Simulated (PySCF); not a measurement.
# C2H6BNO: core binding energies at several levels of theory, part 2 of 3

PySCF 2.14.0. Atoms count from 0. Earlier steps stand in the parts before.

### 5 X-ray photoelectron lines: PBE0, X2C

What the job is given:

```
{"job": {"kind": "xps", "xc": "PBE0"}, "charge": 0, "multiplicity": 1}
C     -2.276909     0.272740     0.344930
C     -0.888713     0.005908     0.034203
N      0.209880    -0.208548    -0.230903
B      1.793118    -0.471217    -0.630217
O      2.490731     0.753329    -0.488786
H     -2.924913    -0.240941    -0.379868
H     -2.466991     1.354289     0.288836
H     -2.516130    -0.082564     1.357475
H      1.658623    -0.836986    -1.794051
H      2.073141    -1.390785     0.141525
H      2.886130     0.820377     0.382206
```

With the program's defaults for keys left out, this is: delta-SCF UKS PBE0, pcX-2 on the ionised atom, pcseg-1 elsewhere, spin-free X2C.

The program printed:

```text
ground state, core basis on atom 0 (C), 131 functions
  cycle   1  E = -234.35021000  |g| = 7.09e-01
  cycle   2  E = -234.10032162  |g| = 1.31e+00
  cycle   3  E = -234.45983161  |g| = 1.56e-01
  cycle   4  E = -234.46221267  |g| = 1.20e-01
  cycle   5  E = -234.46511987  |g| = 2.06e-02
  cycle   6  E = -234.46521926  |g| = 3.77e-03
  cycle   7  E = -234.46522222  |g| = 8.52e-04
  cycle   8  E = -234.46522282  |g| = 1.94e-04
  E(ground) = -234.46533545 Eh
hole in C 1s of atom 0
  cycle   1  E = -223.15846105  |g| = 1.51e+00
  cycle   2  E = -218.52687379  |g| = 3.10e+00
  cycle   3  E = -223.24553653  |g| = 9.54e-01
  cycle   4  E = -223.60331622  |g| = 4.89e-01
  cycle   5  E = -223.66879393  |g| = 2.64e-01
  cycle   6  E = -223.69718104  |g| = 7.57e-02
  cycle   7  E = -223.69972514  |g| = 1.59e-02
  cycle   8  E = -223.69983492  |g| = 6.16e-03
  cycle   9  E = -223.69985644  |g| = 1.62e-03
  cycle  10  E = -223.69985943  |g| = 6.70e-04
  cycle  11  E = -223.69986006  |g| = 2.95e-04
  E(ion) = -223.69993924 Eh   <S^2> = 0.7619   hole on atom = 1.000   binding energy = 292.941 eV
ground state, core basis on atom 1 (C), 131 functions
  cycle   1  E = -234.47139618  |g| = 6.08e-02
  cycle   2  E = -234.47130967  |g| = 2.83e-02
  cycle   3  E = -234.47116248  |g| = 3.89e-02
  cycle   4  E = -234.47147155  |g| = 6.76e-03
  cycle   5  E = -234.47148132  |g| = 4.89e-04
  E(ground) = -234.47144546 Eh
hole in C 1s of atom 1
  cycle   1  E = -223.14736069  |g| = 1.51e+00
  cycle   2  E = -218.71119000  |g| = 2.80e+00
  cycle   3  E = -223.16306449  |g| = 1.08e+00
  cycle   4  E = -223.56162068  |g| = 5.41e-01
  cycle   5  E = -223.64433164  |g| = 3.73e-01
  cycle   6  E = -223.69532550  |g| = 1.04e-01
  cycle   7  E = -223.70179786  |g| = 3.37e-02
  cycle   8  E = -223.70236573  |g| = 1.04e-02
  cycle   9  E = -223.70250851  |g| = 4.97e-03
  cycle  10  E = -223.70257723  |g| = 3.06e-03
  cycle  11  E = -223.70262105  |g| = 1.65e-03
  cycle  12  E = -223.70262525  |g| = 5.83e-04
  cycle  13  E = -223.70262524  |g| = 1.27e-04
  E(ion) = -223.70262156 Eh   <S^2> = 0.8236   hole on atom = 1.000   binding energy = 293.035 eV
ground state, core basis on atom 2 (N), 131 functions
  cycle   1  E = -234.47926775  |g| = 7.87e-02
  cycle   2  E = -234.47818684  |g| = 7.99e-02
  cycle   3  E = -234.47890968  |g| = 5.40e-02
  cycle   4  E = -234.47951337  |g| = 2.44e-03
  cycle   5  E = -234.47951490  |g| = 3.92e-04
  E(ground) = -234.47964633 Eh
hole in N 1s of atom 2
  cycle   1  E = -218.84909158  |g| = 1.87e+00
  cycle   2  E = -217.71461177  |g| = 2.27e+00
  cycle   3  E = -219.40334067  |g| = 5.53e-01
  cycle   4  E = -219.39216493  |g| = 5.72e-01
  cycle   5  E = -219.53900290  |g| = 1.32e-01
  cycle   6  E = -219.54638188  |g| = 6.80e-02
  cycle   7  E = -219.54865475  |g| = 1.70e-02
  cycle   8  E = -219.54883477  |g| = 5.26e-03
  cycle   9  E = -219.54887903  |g| = 2.75e-03
  cycle  10  E = -219.54891514  |g| = 1.36e-03
  cycle  11  E = -219.54892921  |g| = 6.56e-04
  cycle  12  E = -219.54893111  |g| = 3.20e-04
  E(ion) = -219.54900071 Eh   <S^2> = 0.7797   hole on atom = 1.000   binding energy = 406.284 eV
ground state, core basis on atom 3 (B), 131 functions
  cycle   1  E = -234.46087637  |g| = 5.54e-02
  cycle   2  E = -234.46034646  |g| = 6.10e-02
  cycle   3  E = -234.46089092  |g| = 3.30e-02
  cycle   4  E = -234.46111385  |g| = 7.04e-03
  cycle   5  E = -234.46112633  |g| = 6.69e-04
  cycle   6  E = -234.46112676  |g| = 1.93e-04
  E(ground) = -234.46149226 Eh
hole in B 1s of atom 3
  cycle   1  E = -226.89846838  |g| = 1.17e+00
  cycle   2  E = -226.68002603  |g| = 1.21e+00
  cycle   3  E = -227.23035192  |g| = 4.22e-01
  cycle   4  E = -227.27243959  |g| = 2.78e-01
  cycle   5  E = -227.30302202  |g| = 5.79e-02
  cycle   6  E = -227.30426406  |g| = 1.65e-02
  cycle   7  E = -227.30437426  |g| = 4.13e-03
  cycle   8  E = -227.30438444  |g| = 1.13e-03
  cycle   9  E = -227.30438630  |g| = 4.68e-04
  E(ion) = -227.30475879 Eh   <S^2> = 0.7622   hole on atom = 1.000   binding energy = 194.745 eV
ground state, core basis on atom 4 (O), 131 functions
  cycle   1  E = -234.49404825  |g| = 8.92e-02
  cycle   2  E = -234.49401614  |g| = 2.23e-02
  cycle   3  E = -234.49394723  |g| = 3.02e-02
  cycle   4  E = -234.49409838  |g| = 2.58e-03
  cycle   5  E = -234.49409987  |g| = 8.76e-04
  cycle   6  E = -234.49409974  |g| = 6.44e-05
  E(ground) = -234.49451910 Eh
hole in O 1s of atom 4
  cycle   1  E = -213.97754204  |g| = 2.23e+00
  cycle   2  E = -213.87978901  |g| = 1.95e+00
  cycle   3  E = -214.75913199  |g| = 2.69e-01
  cycle   4  E = -214.76490041  |g| = 1.86e-01
  cycle   5  E = -214.77939697  |g| = 3.01e-02
  cycle   6  E = -214.77975693  |g| = 5.66e-03
  cycle   7  E = -214.77977415  |g| = 1.85e-03
  cycle   8  E = -214.77977630  |g| = 5.70e-04
  cycle   9  E = -214.77977598  |g| = 2.32e-04
  E(ion) = -214.78024696 Eh   <S^2> = 0.7578   hole on atom = 1.000   binding energy = 536.453 eV
```

Run time: 25 s. Hardware: 1 thread of Arm Neoverse V1, shared host; peak memory 0.48 GiB.

Binding energies by hole, beside the orbital energy of the ground state; the difference holds orbital relaxation and, for a density functional, its self-interaction error:

| hole | stands for | environment | ΔSCF (eV) | −ε (eV) | ⟨S²⟩ |
| --- | --- | --- | --- | --- | --- |
| C1s on C0 | C0 | methyl carbon α to a nitrile | 292.94 | 280.7 | 0.762 |
| C1s on C1 | C1 | nitrilium-type carbon | 293.03 | 281.2 | 0.824 |
| N1s on N2 | N2 | donor nitrogen of a Lewis adduct | 406.28 | 393.4 | 0.780 |
| B1s on B3 | B3 | boron bonded to N, O, 2 H | 194.74 | 183.7 | 0.762 |
| O1s on O4 | O4 | oxygen bonded to B, H | 536.45 | 521.5 | 0.758 |

### 6 Core-electron binding energies: PBE, X2C

Settings changed since step 5:

```diff
@@ -1,2 +1,2 @@
-{"job": {"kind": "xps", "xc": "PBE0"}, "charge": 0, "multiplicity": 1}
+{"job": {"kind": "xps", "xc": "PBE"}, "charge": 0, "multiplicity": 1}
 C     -2.276909     0.272740     0.344930
```

With the program's defaults for keys left out, this is: delta-SCF UKS PBE, pcX-2 on the ionised atom, pcseg-1 elsewhere, spin-free X2C.

The program printed:

```text
ground state, core basis on atom 0 (C), 131 functions
  cycle   1  E = -234.30355693  |g| = 8.15e-01
  cycle   2  E = -229.31484761  |g| = 3.69e+00
  cycle   3  E = -234.35970803  |g| = 6.22e-01
  cycle   4  E = -234.40217242  |g| = 4.95e-01
  cycle   5  E = -234.44416129  |g| = 2.09e-01
  cycle   6  E = -234.45461666  |g| = 2.50e-02
  cycle   7  E = -234.45476004  |g| = 8.02e-03
  cycle   8  E = -234.45477967  |g| = 2.55e-03
  cycle   9  E = -234.45478116  |g| = 6.38e-04
  cycle  10  E = -234.45478164  |g| = 2.54e-04
  E(ground) = -234.45488756 Eh
hole in C 1s of atom 0
  cycle   1  E = -223.16462649  |g| = 1.52e+00
  cycle   2  E = -210.38685578  |g| = 4.24e+00
  cycle   3  E = -222.88851537  |g| = 1.29e+00
  cycle   4  E = -223.43470031  |g| = 8.14e-01
  cycle   5  E = -221.90227688  |g| = 1.76e+00
  cycle   6  E = -223.69510820  |g| = 1.84e-01
  cycle   7  E = -223.70471727  |g| = 9.18e-02
  cycle   8  E = -223.71010513  |g| = 2.81e-02
  cycle   9  E = -223.71037192  |g| = 1.69e-02
  cycle  10  E = -223.71053437  |g| = 2.53e-03
  cycle  11  E = -223.71053769  |g| = 1.18e-03
  cycle  12  E = -223.71053865  |g| = 1.44e-04
  E(ion) = -223.71060318 Eh   <S^2> = 0.7600   hole on atom = 1.000   binding energy = 292.367 eV
ground state, core basis on atom 1 (C), 131 functions
  cycle   1  E = -234.46029384  |g| = 7.56e-02
  cycle   2  E = -234.45970284  |g| = 5.66e-02
  cycle   3  E = -234.45867860  |g| = 8.94e-02
  cycle   4  E = -234.46036096  |g| = 1.54e-02
  cycle   5  E = -234.46041878  |g| = 1.86e-03
  cycle   6  E = -234.46041848  |g| = 5.65e-04
  cycle   7  E = -234.46041869  |g| = 6.93e-05
  E(ground) = -234.46032744 Eh
hole in C 1s of atom 1
  cycle   1  E = -223.15924794  |g| = 1.52e+00
  cycle   2  E = -217.51618244  |g| = 3.16e+00
  cycle   3  E = -222.90564581  |g| = 1.33e+00
  cycle   4  E = -223.42853496  |g| = 8.06e-01
  cycle   5  E = -223.28872924  |g| = 9.13e-01
  cycle   6  E = -223.71134530  |g| = 1.44e-01
  cycle   7  E = -223.71282477  |g| = 1.34e-01
  cycle   8  E = -223.72022881  |g| = 4.97e-02
  cycle   9  E = -223.72203858  |g| = 7.54e-03
  cycle  10  E = -223.72206523  |g| = 3.76e-03
  cycle  11  E = -223.72207637  |g| = 1.12e-03
  cycle  12  E = -223.72207687  |g| = 6.10e-04
  cycle  13  E = -223.72207687  |g| = 1.41e-04
  E(ion) = -223.72203458 Eh   <S^2> = 0.7956   hole on atom = 1.000   binding energy = 292.204 eV
ground state, core basis on atom 2 (N), 131 functions
  cycle   1  E = -234.46839717  |g| = 9.78e-02
  cycle   2  E = -234.46469746  |g| = 1.39e-01
  cycle   3  E = -234.46682293  |g| = 9.50e-02
  cycle   4  E = -234.46872931  |g| = 1.04e-02
  cycle   5  E = -234.46875294  |g| = 9.77e-04
  cycle   6  E = -234.46875238  |g| = 4.64e-04
  E(ground) = -234.46892306 Eh
hole in N 1s of atom 2
  cycle   1  E = -218.85805013  |g| = 1.88e+00
  cycle   2  E = -212.85374576  |g| = 3.24e+00
  cycle   3  E = -218.23555937  |g| = 1.64e+00
  cycle   4  E = -219.47401625  |g| = 4.19e-01
  cycle   5  E = -219.47327535  |g| = 3.64e-01
  cycle   6  E = -219.54231508  |g| = 1.61e-01
  cycle   7  E = -219.55764492  |g| = 8.53e-02
  cycle   8  E = -219.56181650  |g| = 1.57e-02
  cycle   9  E = -219.56196731  |g| = 4.39e-03
  cycle  10  E = -219.56198250  |g| = 1.15e-03
  cycle  11  E = -219.56198315  |g| = 8.55e-04
  cycle  12  E = -219.56198440  |g| = 2.74e-04
  E(ion) = -219.56207216 Eh   <S^2> = 0.7669   hole on atom = 1.000   binding energy = 405.636 eV
ground state, core basis on atom 3 (B), 131 functions
  cycle   1  E = -234.45047832  |g| = 6.57e-02
  cycle   2  E = -234.44888725  |g| = 9.40e-02
  cycle   3  E = -234.44996798  |g| = 6.03e-02
  cycle   4  E = -234.45068137  |g| = 1.75e-02
  cycle   5  E = -234.45076482  |g| = 3.21e-03
  cycle   6  E = -234.45076712  |g| = 6.31e-04
  cycle   7  E = -234.45076745  |g| = 1.22e-04
  E(ground) = -234.45124695 Eh
hole in B 1s of atom 3
  cycle   1  E = -226.89700211  |g| = 1.18e+00
  cycle   2  E = -226.03250799  |g| = 1.75e+00
  cycle   3  E = -227.11919417  |g| = 6.76e-01
  cycle   4  E = -227.20278961  |g| = 4.98e-01
  cycle   5  E = -227.29764411  |g| = 1.64e-01
  cycle   6  E = -227.30752999  |g| = 4.29e-02
  cycle   7  E = -227.30829887  |g| = 1.21e-02
  cycle   8  E = -227.30837878  |g| = 2.38e-03
  cycle   9  E = -227.30838141  |g| = 6.25e-04
  cycle  10  E = -227.30838200  |g| = 2.23e-04
  E(ion) = -227.30887125 Eh   <S^2> = 0.7611   hole on atom = 1.000   binding energy = 194.354 eV
ground state, core basis on atom 4 (O), 131 functions
  cycle   1  E = -234.48354405  |g| = 1.12e-01
  cycle   2  E = -234.48334778  |g| = 3.88e-02
  cycle   3  E = -234.48274968  |g| = 6.90e-02
  cycle   4  E = -234.48358554  |g| = 1.27e-02
  cycle   5  E = -234.48361855  |g| = 2.20e-03
  cycle   6  E = -234.48361842  |g| = 3.11e-04
  E(ground) = -234.48412750 Eh
hole in O 1s of atom 4
  cycle   1  E = -213.97214648  |g| = 2.24e+00
  cycle   2  E = -213.41318426  |g| = 2.34e+00
  cycle   3  E = -214.71393333  |g| = 4.38e-01
  cycle   4  E = -214.65106263  |g| = 5.29e-01
  cycle   5  E = -214.77488336  |g| = 7.52e-02
  cycle   6  E = -214.77701181  |g| = 2.12e-02
  cycle   7  E = -214.77726623  |g| = 4.87e-03
  cycle   8  E = -214.77727556  |g| = 1.19e-03
  cycle   9  E = -214.77727630  |g| = 3.71e-04
  E(ion) = -214.77788669 Eh   <S^2> = 0.7563   hole on atom = 1.000   binding energy = 536.234 eV
```

Wall time 15 s (1 thread of Arm Neoverse V1, shared host); peak memory 0.48 GiB.

Binding energies by hole, beside the orbital energy of the ground state; the difference holds orbital relaxation and, for a density functional, its self-interaction error:

| hole | stands for | environment | ΔSCF (eV) | −ε (eV) | ⟨S²⟩ |
| --- | --- | --- | --- | --- | --- |
| C1s on C0 | C0 | methyl carbon α to a nitrile | 292.37 | 271.3 | 0.760 |
| C1s on C1 | C1 | nitrilium-type carbon | 292.20 | 271.6 | 0.796 |
| N1s on N2 | N2 | donor nitrogen of a Lewis adduct | 405.64 | 382.3 | 0.767 |
| B1s on B3 | B3 | boron bonded to N, O, 2 H | 194.35 | 176.2 | 0.761 |
| O1s on O4 | O4 | oxygen bonded to B, H | 536.23 | 509.1 | 0.756 |

### 7 Core holes by ΔSCF: HF, X2C

Settings changed since step 6:

```diff
@@ -1,2 +1,2 @@
-{"job": {"kind": "xps", "xc": "PBE"}, "charge": 0, "multiplicity": 1}
+{"job": {"kind": "xps", "xc": "HF"}, "charge": 0, "multiplicity": 1}
 C     -2.276909     0.272740     0.344930
```

Method: delta-SCF UKS HF, pcX-2 on the ionised atom, pcseg-1 elsewhere, spin-free X2C.

The program printed:

```text
ground state, core basis on atom 0 (C), 131 functions
  cycle   1  E = -233.17547811  |g| = 6.80e-01
  cycle   2  E = -233.26666014  |g| = 4.52e-01
  cycle   3  E = -233.30686922  |g| = 8.93e-02
  cycle   4  E = -233.30916363  |g| = 4.41e-02
  cycle   5  E = -233.30960235  |g| = 8.15e-03
  cycle   6  E = -233.30962517  |g| = 3.02e-03
  cycle   7  E = -233.30962822  |g| = 6.83e-04
  cycle   8  E = -233.30962838  |g| = 1.33e-04
  E(ground) = -233.30962838 Eh
hole in C 1s of atom 0
  cycle   1  E = -221.98215666  |g| = 1.49e+00
  cycle   2  E = -222.34326587  |g| = 7.16e-01
  cycle   3  E = -222.50710531  |g| = 1.53e-01
  cycle   4  E = -222.51462371  |g| = 7.67e-02
  cycle   5  E = -222.51717357  |g| = 1.62e-02
  cycle   6  E = -222.51759200  |g| = 9.47e-03
  cycle   7  E = -222.51781349  |g| = 4.05e-03
  cycle   8  E = -222.51786021  |g| = 2.76e-03
  cycle   9  E = -222.51788171  |g| = 2.60e-03
  cycle  10  E = -222.51790322  |g| = 2.51e-03
  cycle  11  E = -222.51800621  |g| = 2.10e-03
  cycle  12  E = -222.51818180  |g| = 8.61e-04
  cycle  13  E = -222.51819159  |g| = 3.13e-04
  E(ion) = -222.51819159 Eh   <S^2> = 0.8223   hole on atom = 1.000   binding energy = 293.650 eV
ground state, core basis on atom 1 (C), 131 functions
  cycle   1  E = -233.31740472  |g| = 3.16e-02
  cycle   2  E = -233.31752359  |g| = 5.59e-03
  cycle   3  E = -233.31752880  |g| = 3.82e-03
  cycle   4  E = -233.31753170  |g| = 7.05e-04
  cycle   5  E = -233.31753184  |g| = 2.01e-04
  E(ground) = -233.31753184 Eh
hole in C 1s of atom 1
  cycle   1  E = -221.96441377  |g| = 1.49e+00
  cycle   2  E = -222.12804859  |g| = 1.03e+00
  cycle   3  E = -222.47086093  |g| = 2.77e-01
  cycle   4  E = -222.50057913  |g| = 7.82e-02
  cycle   5  E = -222.50418352  |g| = 3.14e-02
  cycle   6  E = -222.50649590  |g| = 2.94e-02
  cycle   7  E = -222.50883821  |g| = 2.86e-02
  cycle   8  E = -222.51212396  |g| = 2.75e-02
  cycle   9  E = -222.52124160  |g| = 2.36e-02
  cycle  10  E = -222.52178463  |g| = 1.01e-02
  cycle  11  E = -222.52239880  |g| = 1.35e-03
  cycle  12  E = -222.52238863  |g| = 1.74e-03
  cycle  13  E = -222.52240268  |g| = 4.02e-04
  E(ion) = -222.52240268 Eh   <S^2> = 1.3520   hole on atom = 1.000   binding energy = 293.750 eV
ground state, core basis on atom 2 (N), 131 functions
  cycle   1  E = -233.32552374  |g| = 3.34e-02
  cycle   2  E = -233.32560978  |g| = 1.62e-02
  cycle   3  E = -233.32565374  |g| = 7.31e-03
  cycle   4  E = -233.32566439  |g| = 3.70e-04
  E(ground) = -233.32566439 Eh
hole in N 1s of atom 2
  cycle   1  E = -217.67767562  |g| = 1.84e+00
  cycle   2  E = -217.96059810  |g| = 1.20e+00
  cycle   3  E = -218.35750725  |g| = 2.06e-01
  cycle   4  E = -218.37337943  |g| = 5.43e-02
  cycle   5  E = -218.37524552  |g| = 2.50e-02
  cycle   6  E = -218.37689394  |g| = 1.87e-02
  cycle   7  E = -218.37846546  |g| = 1.31e-02
  cycle   8  E = -218.37936768  |g| = 7.21e-03
  cycle   9  E = -218.37950714  |g| = 1.67e-03
  cycle  10  E = -218.37951224  |g| = 8.43e-04
  cycle  11  E = -218.37951386  |g| = 4.34e-04
  E(ion) = -218.37951386 Eh   <S^2> = 0.9182   hole on atom = 1.000   binding energy = 406.705 eV
ground state, core basis on atom 3 (B), 131 functions
  cycle   1  E = -233.30599530  |g| = 3.36e-02
  cycle   2  E = -233.30614380  |g| = 1.59e-02
  cycle   3  E = -233.30618838  |g| = 7.00e-03
  cycle   4  E = -233.30619887  |g| = 8.99e-04
  cycle   5  E = -233.30619918  |g| = 2.74e-04
  E(ground) = -233.30619918 Eh
hole in B 1s of atom 3
  cycle   1  E = -225.73657824  |g| = 1.16e+00
  cycle   2  E = -226.04494868  |g| = 4.56e-01
  cycle   3  E = -226.12343524  |g| = 1.37e-01
  cycle   4  E = -226.13054062  |g| = 5.18e-02
  cycle   5  E = -226.13178763  |g| = 1.43e-02
  cycle   6  E = -226.13207093  |g| = 9.40e-03
  cycle   7  E = -226.13226513  |g| = 4.95e-03
  cycle   8  E = -226.13232796  |g| = 1.90e-03
  cycle   9  E = -226.13233750  |g| = 1.14e-03
  cycle  10  E = -226.13234131  |g| = 9.34e-04
  cycle  11  E = -226.13234594  |g| = 7.62e-04
  cycle  12  E = -226.13235173  |g| = 4.86e-04
  E(ion) = -226.13235173 Eh   <S^2> = 0.7806   hole on atom = 1.000   binding energy = 195.210 eV
ground state, core basis on atom 4 (O), 131 functions
  cycle   1  E = -233.34024207  |g| = 3.26e-02
  cycle   2  E = -233.34031648  |g| = 5.12e-03
  cycle   3  E = -233.34032051  |g| = 3.01e-03
  cycle   4  E = -233.34032203  |g| = 4.21e-04
  E(ground) = -233.34032203 Eh
hole in O 1s of atom 4
  cycle   1  E = -212.83063646  |g| = 2.20e+00
  cycle   2  E = -213.36659978  |g| = 1.12e+00
  cycle   3  E = -213.62378235  |g| = 9.73e-02
  cycle   4  E = -213.62644632  |g| = 2.16e-02
  cycle   5  E = -213.62676337  |g| = 1.41e-02
  cycle   6  E = -213.62690613  |g| = 6.07e-03
  cycle   7  E = -213.62694692  |g| = 1.63e-03
  cycle   8  E = -213.62695036  |g| = 5.20e-04
  cycle   9  E = -213.62695073  |g| = 1.74e-04
  E(ion) = -213.62695073 Eh   <S^2> = 0.7679   hole on atom = 1.000   binding energy = 536.428 eV
```

Run time: 14 s. Hardware: 1 thread of Arm Neoverse V1, shared host; peak memory 0.48 GiB.

The holes in one table. −ε is the ground-state orbital energy:

| hole | stands for | environment | ΔSCF (eV) | −ε (eV) | ⟨S²⟩ |
| --- | --- | --- | --- | --- | --- |
| C1s on C0 | C0 | methyl carbon α to a nitrile | 293.65 | 308.2 | 0.822 |
| C1s on C1 | C1 | nitrilium-type carbon | 293.75 (doubtful) | 308.9 | 1.352 |
| N1s on N2 | N2 | donor nitrogen of a Lewis adduct | 406.71 (doubtful) | 425.8 | 0.918 |
| B1s on B3 | B3 | boron bonded to N, O, 2 H | 195.21 | 206.0 | 0.781 |
| O1s on O4 | O4 | oxygen bonded to B, H | 536.43 | 558.1 | 0.768 |

Doubtful: the ion did not converge, its hole moved, or its ⟨S²⟩ is well above 0.75.

[end of part 2 of 3]
